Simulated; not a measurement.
Run this with the DFT code, driven from Python and show what comes out.

Input file `ch2clnossi.yaml`:
```yaml
crystal:
  periodic: [false, false, false]
  atoms:
    - { symbol: "N", position_ang: [0.1282, -1.6092, -0.1542] }
    - { symbol: Si, position_ang: [0.5507, 0.0578, -0.0988] }
    - { symbol: Cl, position_ang: [1.0327, 0.6911, -1.9776] }
    - { symbol: O, position_ang: [-0.9043, 0.8396, 0.16] }
    - { symbol: C, position_ang: [-0.0387, 1.1934, 0.9991] }
    - { symbol: S, position_ang: [-0.0968, 2.2361, 2.2267] }
    - { symbol: H, position_ang: [-0.9112, -1.571, -0.1058] }
    - { symbol: H, position_ang: [0.3314, -1.895, -1.1051] }
basis:
  gaussian: { orbitals: cc-pVDZ }
correlation:
  method: mp2
accuracy: medium
scf:
  lower_state_search: "off"
```

Script `ch2clnossi.py`:
```python
"""CH2ClNOSSi through the session interface."""

import dft as az

session = az.Session.from_deck("ch2clnossi.yaml")
r = session.plan(threads=1).execute().report

for key in ("converged", "free_energy_ev", "reference_energy_ev", "n_frozen", "n_occupied", "n_virtual"):
    print(f"{key:22s} {r[key]}")
symbols = ["N", "Si", "Cl", "O", "C", "S", "H", "H"]
print("correlation energy", round(r["free_energy_ev"] - r["reference_energy_ev"], 5), "eV")
cluster = r["correlation"].get("coupled_cluster")
if cluster:
    print("cycles", cluster["cycles"], " T1 diagnostic", round(cluster["t1_diagnostic"], 4), " largest double", round(cluster["largest_double"], 4))
field = r["mean_field"]
print("<S^2> =", round(abs(field["state"]["spin_squared"]), 4), " all-electron relativity setting:", field["relativity"])
print("passes:", field["passes"])
if "symmetry" in field:
    print("occupied orbitals by irrep:", field["symmetry"]["occupied"])
```

```console
$ python ch2clnossi.py
converged              True
free_energy_ev         -35786.919841766
reference_energy_ev    -35764.29555755277
n_frozen               18
n_occupied             [17, 17]
n_virtual              [71, 71]
correlation energy -22.62428 eV
<S^2> = 0.0  all-electron relativity setting: none
passes: {'evaluations': 10, 'products': 17}
occupied orbitals by irrep: [{'A': 35}, {'A': 35}]
```

Reading the output:
- The settings weren't tested for convergence.
- The geometry is a force-field or estimated start, not a minimum of this method, and the basis set is short of its limit.
- Timing: 2 s on 1 thread of Arm Neoverse V2, on a shared host, peak memory 0.25 GiB.

(Lines on the test bed's own set-up are left out of the output.)
